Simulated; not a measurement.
# Rb3S2: which structure is lowest, part 2 of 4

Aim: relax 2 candidate structures of Rb3S2 by the same steps and rank them by energy.

DFT PBE, scalar-relativistic, plane waves, PAW.

### Step 4. The relaxation (candidate A)

File input.yaml:

```yaml
crystal:
  lattice:
    - [4.0306239314, 2.3270818118, 4.0282944259]
    - [-4.0306239314, 2.3270818118, 4.0282944259]
    - [0.0, -4.6541636235, 4.0282944259]
  atoms:
    - { symbol: Rb, position: [0.5, 0.2096944764, 0.7903055236] }
    - { symbol: Rb, position: [0.7903055236, 0.5, 0.2096944764] }
    - { symbol: Rb, position: [0.2096944764, 0.7903055236, 0.5] }
    - { symbol: S, position: [0.3017632562, 0.3017632562, 0.3017632562] }
    - { symbol: S, position: [0.6982367438, 0.6982367438, 0.6982367438] }
basis:
  ecutwfc: 420
kpoints:
  mp_grid: { grid: [6, 6, 6] }
hamiltonian:
  xc: pbe
scf:
  occupations: { method: gaussian, width: 0.1 }
output:
  forces: true
  stress: true
  eigenvalues: true
relax:
  adjacent_minimum: "off"
  f_tol: 0.01
  max_steps: 80
  cell: { stress_tol: 0.05 }
```

The run is started by

```bash
> dft run input.yaml --threads 1 --pin off --max-ram 2560MiB --backend cpu --events-out ev --progress --plain --runs-dir out
```

What it wrote:

```text
Warning: RAYON_NUM_THREADS=1 ignored (pool sized by the plan → 1); use --threads N
Engine: dft, x86_64-unknown-linux-gnu
Pseudopotentials: kind: paw
Pseudopotential: Rb, paw, valence charge 9, recommended cutoff 420 eV (normal), Rb.paw
Pseudopotential: S, paw, valence charge 6, recommended cutoff 420 eV (normal), S.paw
Functional definition: PBE
  parameter kappa = 0.804
  parameter beta = 0.06672455060314922
  exchange = pbe_x(kappa = kappa, mu = beta*pi^2/3)
  correlation = pbe_c(beta = beta)
Crystal: 5 atoms, lattice volume = 226.703 Å³
Basis set: ecut = 420 eV, 4453 PW (Γ), exchange–correlation on 90×90×90 points (8 copies of the dense FFT grid, shifted against one another)
Bands: 25, of which v1, the nominal top of the filled ones, is band 20 counted from 1 (19 counted from 0)
Symmetry: 6 space group operations
Space group: R32 (ITA 155), of the structure as read, at distance tolerance 6.1e-5 Å
k-points: 32 of 216 (time reversal used)
Non-local potential: Rb, projectors of the file, l = 0: 3, l = 1: 2, l = 2: 2
Non-local potential: S, projectors of the file, l = 0: 2, l = 1: 2, l = 2: 2
PAW form: soft (Blöchl's): semilocal exchange-correlation on the pseudo side does not see the compensation charge
PAW one-centre angular grid: Rb, 110 points (default); XC on 64 Gauss nodes
PAW one-centre angular grid: S, 110 points (default); XC on 64 Gauss nodes
Initial density: superposition of atomic densities (neutral atoms: chi_scale 0, normalization atom), corrected by the library's trained network
Initial wavefunctions: pseudopotential atomic-orbital guess
Functional: x = pbe(κ = 0.804, μ = 0.2195149727645171), c = pbe(β = 0.06672455060314922)
SCF iter   1: F=—  HF=-11609.808454 eV  |F-HF|=—  |Δ(HF+E_count)|=         —  Δρ=2.52e-3  dr2=1.35e-2  ethr=1.77e-3  ⟨swp⟩=9.6  Hψ=4269  notcnv=0
preconditioner: auto → LDOS  [metal: Δε(μ)=0.002 eV  Ē_g=11.372 eV  σ=0.100 eV  W_gap=0.01  n_scr=26 (ndim 8)  ℏωp=14.2 eV  f_vac=0.203  D(μ)=14.97/eV (n_scr^D=154)  β→1.0]
SCF iter   2: F=—  HF=-11609.808652 eV  |F-HF|=—  |Δ(HF+E_count)|=   1.98e-4  Δρ=2.23e-3  dr2=8.27e-3  ethr=3.46e-5  ⟨swp⟩=2.0  Hψ=1706  notcnv=0  defer=13
SCF iter   3: F=—  HF=-11609.807096 eV  |F-HF|=—  |Δ(HF+E_count)|=   1.56e-3  Δρ=2.75e-4  dr2=2.89e-4  ethr=2.12e-5  ⟨swp⟩=2.3  Hψ=1092  notcnv=0  defer=13
SCF iter   4: F=—  HF=-11609.807129 eV  |F-HF|=—  |Δ(HF+E_count)|=   3.39e-5  Δρ=1.33e-4  dr2=4.22e-5  ethr=7.41e-7  ⟨swp⟩=2.0  Hψ=1229  notcnv=0  defer=13
SCF iter   5: F=—  HF=-11609.806954 eV  |F-HF|=—  |Δ(HF+E_count)|=   1.76e-4  Δρ=5.17e-5  dr2=9.35e-6  ethr=1.08e-7  ⟨swp⟩=2.0  Hψ=1278  notcnv=0  defer=13
SCF iter   6: F=—  HF=-11609.806953 eV  |F-HF|=—  |Δ(HF+E_count)|=   7.63e-7  Δρ=2.16e-5  dr2=1.59e-6  ethr=2.40e-8  ⟨swp⟩=3.0  Hψ=1324  notcnv=0  defer=14
SCF iter   7: F=—  HF=-11609.806953 eV  |F-HF|=—  |Δ(HF+E_count)|=   2.55e-7  Δρ=8.87e-6  dr2=2.53e-7  ethr=4.08e-9  ⟨swp⟩=2.2  Hψ=1275  notcnv=0  defer=15
SCF iter   8: F=-11609.806953 eV  HF=-11609.806953 eV  |F-HF|=1.30e-9  |Δ(HF+E_count)|=   1.13e-8  Δρ=1.99e-6  dr2=9.42e-9  ethr=2.56e-10  ⟨swp⟩=10.6  Hψ=3920  notcnv=0
SCF 1 converged in 8 iterations: F = -11609.806953 eV  dr2 = 9.42e-9
relax step   1: F+E_penalty+E_count = -11609.80695260 eV  Δ(F+E_penalty+E_count) = +0.000e0 eV  max|allowed force component| = 3.641e-2 eV/Å  Δτ_max = 0.0000 Å  P = +0.051 GPa  Ω = 226.703 Å³  (8 SCF iters, dr2 threshold 1.00e-7 eV, accepted)
Crystal: 5 atoms, lattice volume = 226.827 Å³
Basis set: ecut = 420 eV, 4459 PW (Γ), exchange–correlation on 90×90×90 points (8 copies of the dense FFT grid, shifted against one another)
Initial density: handed on by an earlier stage of this run
Initial wavefunctions: those handed on with the density
iter 1 solved again at ethr=2.12e-6 eV; its pass at ethr=3.10e-3 eV (dr2=8.28e-4 eV) is discarded
SCF iter   1: F=—  HF=-11609.808825 eV  |F-HF|=—  |Δ(HF+E_count)|=         —  Δρ=5.35e-4  dr2=1.03e-3  ethr=2.12e-6  ⟨swp⟩=3.4  Hψ=5094  notcnv=0
preconditioner: auto → LDOS  [metal: Δε(μ)=0.004 eV  Ē_g=11.349 eV  σ=0.100 eV  W_gap=0.02  n_scr=26 (ndim 8)  ℏωp=14.2 eV  f_vac=0.200  D(μ)=15.62/eV (n_scr^D=190)  β→1.0]
SCF iter   2: F=—  HF=-11609.808744 eV  |F-HF|=—  |Δ(HF+E_count)|=   8.08e-5  Δρ=4.00e-4  dr2=6.11e-4  ethr=2.12e-6  ⟨swp⟩=2.0  Hψ=1344  notcnv=0
SCF iter   3: F=—  HF=-11609.808559 eV  |F-HF|=—  |Δ(HF+E_count)|=   1.85e-4  Δρ=2.98e-5  dr2=3.64e-6  ethr=1.57e-6  ⟨swp⟩=2.0  Hψ=1282  notcnv=0
SCF iter   4: F=—  HF=-11609.808397 eV  |F-HF|=—  |Δ(HF+E_count)|=   1.62e-4  Δρ=1.41e-5  dr2=5.48e-7  ethr=9.32e-9  ⟨swp⟩=2.0  Hψ=1341  notcnv=0
SCF iter   5: F=—  HF=-11609.808397 eV  |F-HF|=—  |Δ(HF+E_count)|=   2.83e-7  Δρ=8.19e-6  dr2=1.88e-7  ethr=2.12e-10  ⟨swp⟩=7.3  Hψ=4115  notcnv=0
SCF iter   6: F=-11609.808397 eV  HF=-11609.808397 eV  |F-HF|=4.75e-9  |Δ(HF+E_count)|=   2.97e-8  Δρ=1.98e-6  dr2=1.65e-8  ethr=2.12e-10  ⟨swp⟩=4.1  Hψ=2755  notcnv=0
SCF 2 converged in 6 iterations: F = -11609.808397 eV  dr2 = 1.65e-8
relax step   2: F+E_penalty+E_count = -11609.80839745 eV  Δ(F+E_penalty+E_count) = -1.445e-3 eV  max|allowed force component| = 1.531e-2 eV/Å  Δτ_max = 0.0147 Å  P = +0.035 GPa  Ω = 226.827 Å³  energy of the carried Pulay correction = -3.807e-7 eV  (6 SCF iters, dr2 threshold 8.28e-8 eV, accepted)
Crystal: 5 atoms, lattice volume = 227.263 Å³
Basis set: ecut = 420 eV, 4465 PW (Γ), exchange–correlation on 90×90×90 points (8 copies of the dense FFT grid, shifted against one another)
iter 1 solved again at ethr=2.76e-6 eV; its pass at ethr=3.10e-3 eV (dr2=1.08e-3 eV) is discarded
SCF iter   1: F=—  HF=-11609.809521 eV  |F-HF|=—  |Δ(HF+E_count)|=         —  Δρ=5.44e-4  dr2=9.66e-4  ethr=2.76e-6  ⟨swp⟩=3.1  Hψ=4985  notcnv=0
preconditioner: auto → LDOS  [metal: Δε(μ)=0.003 eV  Ē_g=11.336 eV  σ=0.100 eV  W_gap=0.02  n_scr=26 (ndim 8)  ℏωp=14.1 eV  f_vac=0.200  D(μ)=15.50/eV (n_scr^D=178)  β→1.0]
SCF iter   2: F=—  HF=-11609.809471 eV  |F-HF|=—  |Δ(HF+E_count)|=   4.94e-5  Δρ=3.92e-4  dr2=5.67e-4  ethr=2.48e-6  ⟨swp⟩=2.0  Hψ=1344  notcnv=0
SCF iter   3: F=—  HF=-11609.809297 eV  |F-HF|=—  |Δ(HF+E_count)|=   1.74e-4  Δρ=3.57e-5  dr2=4.98e-6  ethr=1.45e-6  ⟨swp⟩=2.0  Hψ=1280  notcnv=0
SCF iter   4: F=—  HF=-11609.809180 eV  |F-HF|=—  |Δ(HF+E_count)|=   1.17e-4  Δρ=1.18e-5  dr2=7.02e-7  ethr=1.28e-8  ⟨swp⟩=2.0  Hψ=1343  notcnv=0
SCF iter   5: F=—  HF=-11609.809181 eV  |F-HF|=—  |Δ(HF+E_count)|=   2.68e-7  Δρ=5.31e-6  dr2=1.12e-7  ethr=1.80e-9  ⟨swp⟩=2.1  Hψ=1355  notcnv=0
SCF iter   6: F=-11609.809181 eV  HF=-11609.809181 eV  |F-HF|=1.27e-8  |Δ(HF+E_count)|=   9.97e-9  Δρ=2.34e-6  dr2=2.85e-8  ethr=7.58e-11  ⟨swp⟩=6.4  Hψ=3847  notcnv=0
SCF 3 converged in 6 iterations: F = -11609.809181 eV  dr2 = 2.85e-8
relax step   3: F+E_penalty+E_count = -11609.80918057 eV  Δ(F+E_penalty+E_count) = -7.831e-4 eV  max|allowed force component| = 4.431e-3 eV/Å  Δτ_max = 0.0139 Å  P = -0.001 GPa  Ω = 227.263 Å³  energy of the carried Pulay correction = -1.717e-6 eV  (6 SCF iters, dr2 threshold 2.96e-8 eV, accepted)
Crystal: 5 atoms, lattice volume = 227.314 Å³
iter 1 solved again at ethr=2.62e-7 eV; its pass at ethr=3.10e-3 eV (dr2=1.02e-4 eV) is discarded
SCF iter   1: F=—  HF=-11609.809395 eV  |F-HF|=—  |Δ(HF+E_count)|=         —  Δρ=1.39e-4  dr2=3.63e-5  ethr=2.62e-7  ⟨swp⟩=3.0  Hψ=4854  notcnv=0
preconditioner: auto → LDOS  [metal: Δε(μ)=0.003 eV  Ē_g=11.335 eV  σ=0.100 eV  W_gap=0.02  n_scr=26 (ndim 8)  ℏωp=14.1 eV  f_vac=0.200  D(μ)=15.44/eV (n_scr^D=178)  β→1.0]
SCF iter   2: F=—  HF=-11609.809340 eV  |F-HF|=—  |Δ(HF+E_count)|=   5.52e-5  Δρ=9.86e-5  dr2=2.45e-5  ethr=9.31e-8  ⟨swp⟩=2.0  Hψ=1344  notcnv=0
SCF iter   3: F=—  HF=-11609.809334 eV  |F-HF|=—  |Δ(HF+E_count)|=   6.10e-6  Δρ=1.37e-5  dr2=7.83e-7  ethr=6.27e-8  ⟨swp⟩=2.0  Hψ=998  notcnv=0
SCF iter   4: F=—  HF=-11609.809275 eV  |F-HF|=—  |Δ(HF+E_count)|=   5.87e-5  Δρ=5.31e-6  dr2=9.52e-8  ethr=2.01e-9  ⟨swp⟩=2.6  Hψ=1276  notcnv=0
SCF iter   5: F=—  HF=-11609.809275 eV  |F-HF|=—  |Δ(HF+E_count)|=   1.12e-9  Δρ=2.15e-6  dr2=1.75e-8  ethr=2.44e-10  ⟨swp⟩=2.0  Hψ=991  notcnv=0
SCF iter   6: F=—  HF=-11609.809275 eV  |F-HF|=—  |Δ(HF+E_count)|=   1.58e-9  Δρ=9.23e-7  dr2=4.92e-9  ethr=4.49e-11  ⟨swp⟩=2.0  Hψ=992  notcnv=0
SCF iter   7: F=—  HF=-11609.809275 eV  |F-HF|=—  |Δ(HF+E_count)|=  1.60e-10  Δρ=3.21e-7  dr2=4.70e-10  ethr=1.26e-11  ⟨swp⟩=2.4  Hψ=1170  notcnv=0
SCF iter   8: F=-11609.809275 eV  HF=-11609.809275 eV  |F-HF|=3.09e-11  |Δ(HF+E_count)|=  4.73e-11  Δρ=1.30e-7  dr2=4.88e-11  ethr=1.00e-12  ⟨swp⟩=3.3  Hψ=3585  notcnv=0
SCF 4 converged in 8 iterations: F = -11609.809275 eV  dr2 = 4.88e-11
relax step   4: F+E_penalty+E_count = -11609.80927533 eV  Δ(F+E_penalty+E_count) = -9.476e-5 eV  max|allowed force component| = 4.448e-3 eV/Å  Δτ_max = 0.0030 Å  P = -0.007 GPa  Ω = 227.314 Å³  energy of the carried Pulay correction = -1.872e-6 eV  (8 SCF iters, accepted)
Initial wavefunctions: pseudopotential atomic-orbital guess (no wavefunctions were taken with the density)
iter 1 solved again at ethr=9.35e-8 eV; its pass at ethr=3.10e-3 eV (dr2=3.65e-5 eV) is discarded
SCF iter   1: F=—  HF=-11609.809389 eV  |F-HF|=—  |Δ(HF+E_count)|=         —  Δρ=1.76e-6  dr2=1.13e-9  ethr=9.35e-8  ⟨swp⟩=4.8  Hψ=7167  notcnv=0
eigensolver tolerance schedule: the retry pair's looser diagonalisation over-reported the residual by 32227.78 of it (diagonalisation noise at 34.77 of the residual, at the tolerance the schedule requests for it); recorded, not acted on — ethr = c·dr2/N_el stays at c = 1.0e-1
preconditioner: auto → LDOS  [metal: Δε(μ)=0.003 eV  Ē_g=11.335 eV  σ=0.100 eV  W_gap=0.02  n_scr=26 (ndim 8)  ℏωp=14.1 eV  f_vac=0.200  D(μ)=15.47/eV (n_scr^D=178)  β→1.0]
SCF iter   2: F=—  HF=-11609.809278 eV  |F-HF|=—  |Δ(HF+E_count)|=   1.11e-4  Δρ=8.33e-7  dr2=1.15e-9  ethr=2.90e-12  ⟨swp⟩=3.5  Hψ=1926  notcnv=0
SCF iter   3: F=—  HF=-11609.809278 eV  |F-HF|=—  |Δ(HF+E_count)|=   3.01e-9  Δρ=3.37e-7  dr2=9.09e-11  ethr=2.90e-12  ⟨swp⟩=2.0  Hψ=992  notcnv=0
SCF iter   4: F=-11609.809278 eV  HF=-11609.809278 eV  |F-HF|=4.73e-11  |Δ(HF+E_count)|=   2.77e-9  Δρ=4.32e-8  dr2=2.54e-12  ethr=1.00e-12  ⟨swp⟩=6.7  Hψ=3634  notcnv=0
SCF 5 converged in 4 iterations: F = -11609.809278 eV  dr2 = 2.54e-12
relax step   5: F+E_penalty+E_count = -11609.80927809 eV  Δ(F+E_penalty+E_count) = -2.755e-6 eV  max|allowed force component| = 4.451e-3 eV/Å  Δτ_max = 0.0000 Å  P = -0.007 GPa  Ω = 227.314 Å³  stress off target by 1.61e-2 GPa  SCF on the basis re-selected at this cell (its energy is not comparable with the rows above)  (4 SCF iters)
basis re-selected at this cell: Δ(F+E_penalty+E_count) = -2.755e-6 eV, ΔP = +0.000 GPa vs the last step (what re-selecting the basis moved, of the pressure what is left beyond the Pulay correction that the steps carried, after the strain that the cell walked since its last selection, with what the two solves' SCF thresholds leave and, on support functions, any second-order correction that the steps lacked; it is no measure of the basis error at this ecutwfc). This SCF's stress stands 1.61e-2 GPa from its target on what of the cell is left free (relax.cell.stress_tol is 5.00e-2 GPa) and its largest allowed force component is 4.45e-3 eV/Å (relax.f_tol is 1.00e-2 eV/Å): within both
SCF converged after 4 iterations
Free energy (F): -11609.809278 eV
Harris-Foulkes:  -11609.809278 eV  (|F-HF|=4.73e-11)
Internal energy: -11609.731942 eV  (E = F + TS)
E sigma→0 (E₀):  -11609.770610 eV
Entropy (-TS):   -0.077336 eV (-15.467 meV/atom)
Fermi energy:    1.647960 eV
--- Per-component energies (eV) ---
  E_band       = -314.111047
  E_kinetic    = 790.672963
  E_local      = -2275.485472  (includes V_loc(G=0)·N_el)
  E_nonlocal   = 576.185883
  E_hartree    = 650.323550
  E_xc         = -586.135405
  E_vxc        = -585.593206  (∫ρ·V_xc dr)
  E_paw        = -9054.352134  (= ΣΔE_a)
  E_vpaw       = -120.538313  (= ΣTr[D̂ρ^β])
  E_aug_tail   = 0.000001  (compensation charges beyond the density's cutoff)
  E_ewald      = -1710.941328
  E_smearing   = -0.077336  (= −TS)
  E_closure    = 0.000000  (closes the sum)
  Σ components = -11609.809278   (vs F -11609.809278, Δ=0.00e0)
--- Forces (eV/Å), atoms counted from 1 ---
  atom   1  Rb    -0.00222545     0.00385459    -0.00000000
  atom   2  Rb    -0.00222545    -0.00385459     0.00000000
  atom   3  Rb     0.00445090     0.00000000     0.00000000
  atom   4  S     -0.00000000     0.00000000     0.00103362
  atom   5  S     -0.00000000    -0.00000000    -0.00103362
  max |Σ_I F_I| component: 1.85e-16 eV/Å
--- Stress (GPa, compression-positive) ---
       -0.016128      -0.000000      -0.000000
       -0.000000      -0.016128       0.000000
       -0.000000       0.000000       0.010705
  P = ⅓ Tr σ = -0.0072 GPa (-0.072 kbar)
--- Band table (eV; the first three rows and the last of 32) ---
  k-point 0: bands = ["-24.2644", "-24.2299", "-24.2299", "-8.7328", "-8.5402", "-8.5018", "-8.5018", "-8.4084", "-8.4084", "-8.2587", "-8.2587", "-8.2209", "-8.2142", "-7.7801", "1.2516", "1.2516", "1.4636", "1.5774", "1.5774", "1.5919", "4.0212", "6.7607", "6.7607", "6.9194", "7.9600"]
  k-point 1: bands = ["-24.2627", "-24.2337", "-24.2276", "-8.7838", "-8.5778", "-8.5232", "-8.4863", "-8.4319", "-8.4020", "-8.3519", "-8.2611", "-8.2368", "-7.9933", "-7.7543", "1.1968", "1.2839", "1.4437", "1.4874", "1.5669", "1.6119", "4.2707", "6.4880", "6.8124", "6.9669", "7.6639"]
  k-point 2: bands = ["-24.2585", "-24.2388", "-24.2265", "-8.8458", "-8.7235", "-8.5363", "-8.5006", "-8.4131", "-8.3936", "-8.3153", "-8.2672", "-8.2492", "-7.8116", "-7.6976", "1.1522", "1.2060", "1.4187", "1.4388", "1.5319", "1.6272", "4.8362", "6.0535", "6.9222", "7.0189", "7.3724"]
  k-point 31: bands = ["-24.2432", "-24.2399", "-24.2399", "-9.1516", "-9.0405", "-8.4940", "-8.4940", "-8.4823", "-8.2676", "-8.2676", "-8.2194", "-8.2194", "-7.5385", "-7.3727", "0.9211", "1.1533", "1.1533", "1.4611", "1.5173", "1.5173", "5.7669", "6.5275", "6.5275", "7.0521", "7.7546"]
--- Relaxed structure (4 steps of the walk, 4 accepted, 1 SCFs on fresh bases) ---
  F+E_penalty+E_count = -11609.80927809 eV   max|allowed force component| = 4.451e-3 eV/Å   (the final SCF, on the basis selected at the relaxed cell)
  cell:  # Å, volume = 227.3141 Å³
    - [4.015881098421726, 2.3185700332241486, 4.0688721867775826]
    - [-4.015881098421726, 2.3185700332241486, 4.0688721867775826]
    - [3.2640155132727196e-19, -4.6371400663977935, 4.06887218680636]
  atoms:
    - { symbol: Rb, position: [0.5, 0.2059937094451133, 0.7940062905548864] }
    - { symbol: Rb, position: [0.7940062905548866, 0.4999999999999999, 0.2059937094451133] }
    - { symbol: Rb, position: [0.2059937094451133, 0.7940062905548867, 0.49999999999999994] }
    - { symbol: S, position: [0.3039432364964559, 0.3039432364964559, 0.3039432364964558] }
    - { symbol: S, position: [0.6960567635035441, 0.6960567635035441, 0.696056763503544] }
```

It took 41 s on 1 thread of Intel Xeon 6975P-C (Granite Rapids), shared host; peak memory 0.53 GiB.

The steps of the relaxation:

| step | E - E(step 1) (eV/cell) | largest force component (eV/Å) | pressure (GPa) | volume (Å³) |
| --- | --- | --- | --- | --- |
| 1 | 0.0000 | 0.0364 | 0.05 | 226.70 |
| 2 | -0.0014 | 0.0153 | 0.04 | 226.83 |
| 3 | -0.0022 | 0.0044 | 0.00 | 227.26 |
| 4 | -0.0023 | 0.0044 | -0.01 | 227.31 |
| 5 | -0.0023 | 0.0045 | -0.01 | 227.31 |

Step 1 is the start. Step 5 repeats the geometry before it on a plane-wave basis chosen anew for that cell, so its energy need not be comparable with the rows above.

Lengths and angles in the start's conventional setting:

|  | before | after | change |
| --- | --- | --- | --- |
| a (Å) | 8.061 | 8.032 | -0.4 % |
| b (Å) | 8.061 | 8.032 | -0.4 % |
| c (Å) | 12.085 | 12.207 | +1.0 % |
| volume (Å³/atom) | 45.34 | 45.46 | +0.3 % |
| shortest distance (Å) | 3.307 | 3.305 | -0.1 % |
| space group (0.01 Å) | R32 | R32 | same |

The run keeps the 6 symmetry operations of the start, so it could not have lowered the symmetry.

### Step 5. Candidate B: anti-tetradymite type (R-3m, No. 166)

Symmetry: R-3m, No. 166, trigonal system. The conventional cell has a = 4.370 Å, b = 4.370 Å, c = 30.389 Å, α = 90.00°, β = 90.00°, γ = 120.00°. Rb (site symmetry -3m) has 6 S at 3.24 Å as nearest neighbours. Rb (site symmetry 3m) is surrounded by 3 S at 3.06 Å. S (site symmetry 3m) has 6 Rb at 3.06 to 3.24 Å as nearest neighbours.

```cif
data_structure
_symmetry_space_group_name_H-M 'P 1'
_symmetry_Int_Tables_number 1
_cell_length_a 10.4392
_cell_length_b 10.4392
_cell_length_c 10.4392
_cell_angle_alpha 24.166
_cell_angle_beta 24.166
_cell_angle_gamma 24.166
_cell_volume 167.56
loop_
_atom_site_label
_atom_site_type_symbol
_atom_site_fract_x
_atom_site_fract_y
_atom_site_fract_z
_atom_site_occupancy
Rb1 Rb 0.00000 0.00000 0.00000 1
Rb2 Rb 0.20950 0.20950 0.20950 1
Rb3 Rb 0.79050 0.79050 0.79050 1
S1 S 0.40000 0.40000 0.40000 1
S2 S 0.60000 0.60000 0.60000 1
```

### Step 6. Quick check of gap, pressure and forces (candidate B)

File input.yaml:

```yaml
crystal:
  lattice:
    - [2.185223105, 1.2616391479, 10.1296175582]
    - [-2.185223105, 1.2616391479, 10.1296175582]
    - [0.0, -2.5232782957, 10.1296175582]
  atoms:
    - { symbol: Rb, position: [0.0, 0.0, 0.0] }
    - { symbol: Rb, position: [0.2095, 0.2095, 0.2095] }
    - { symbol: Rb, position: [0.7905, 0.7905, 0.7905] }
    - { symbol: S, position: [0.4, 0.4, 0.4] }
    - { symbol: S, position: [0.6, 0.6, 0.6] }
basis:
  ecutwfc: 420
kpoints:
  mp_grid: { grid: [6, 6, 6] }
hamiltonian:
  xc: pbe
scf:
  occupations: { method: gaussian, width: 0.1 }
  lower_state_search: "off"
output:
  forces: true
  stress: true
  eigenvalues: true
```

The run is started by

```bash
> dft run input.yaml --threads 1 --pin off --max-ram 2560MiB --backend cpu --events-out ev --progress --plain --runs-dir out
```

What it wrote, cut to the lines that bear on the results:

```text
[...]
SCF converged after 8 iterations
Free energy (F): -11608.733924 eV
[...]
E sigma→0 (E₀):  -11608.712218 eV
Entropy (-TS):   -0.043412 eV (-8.682 meV/atom)
Fermi energy:    3.856496 eV
[...]
--- Forces (eV/Å), atoms counted from 1 ---
  atom   1  Rb     0.00000000     0.00000000    -0.00000000
  atom   2  Rb     0.00000000     0.00000000     0.33549653
  atom   3  Rb     0.00000000    -0.00000000    -0.33549653
  atom   4  S      0.00000000     0.00000000     0.53407887
  atom   5  S      0.00000000    -0.00000000    -0.53407887
[...]
--- Stress (GPa, compression-positive) ---
        4.395891       0.000000       0.000000
        0.000000       4.395891      -0.000000
        0.000000      -0.000000       2.098758
  P = ⅓ Tr σ = 3.6302 GPa (36.302 kbar)
--- Band table (eV; the first three rows and the last of 32) ---
[... band rows left out ...]
[...]
```

It took 4.2 s on 1 thread of Intel Xeon 6975P-C (Granite Rapids), shared host; peak memory 0.46 GiB.

From the probe: pressure 3.6 GPa, largest force 0.53 eV/Å, gap on this mesh none (metal). With stress or forces this large, a rough relaxation on a coarse mesh goes ahead of the careful one.

(Part 2 of 4 ends here.)
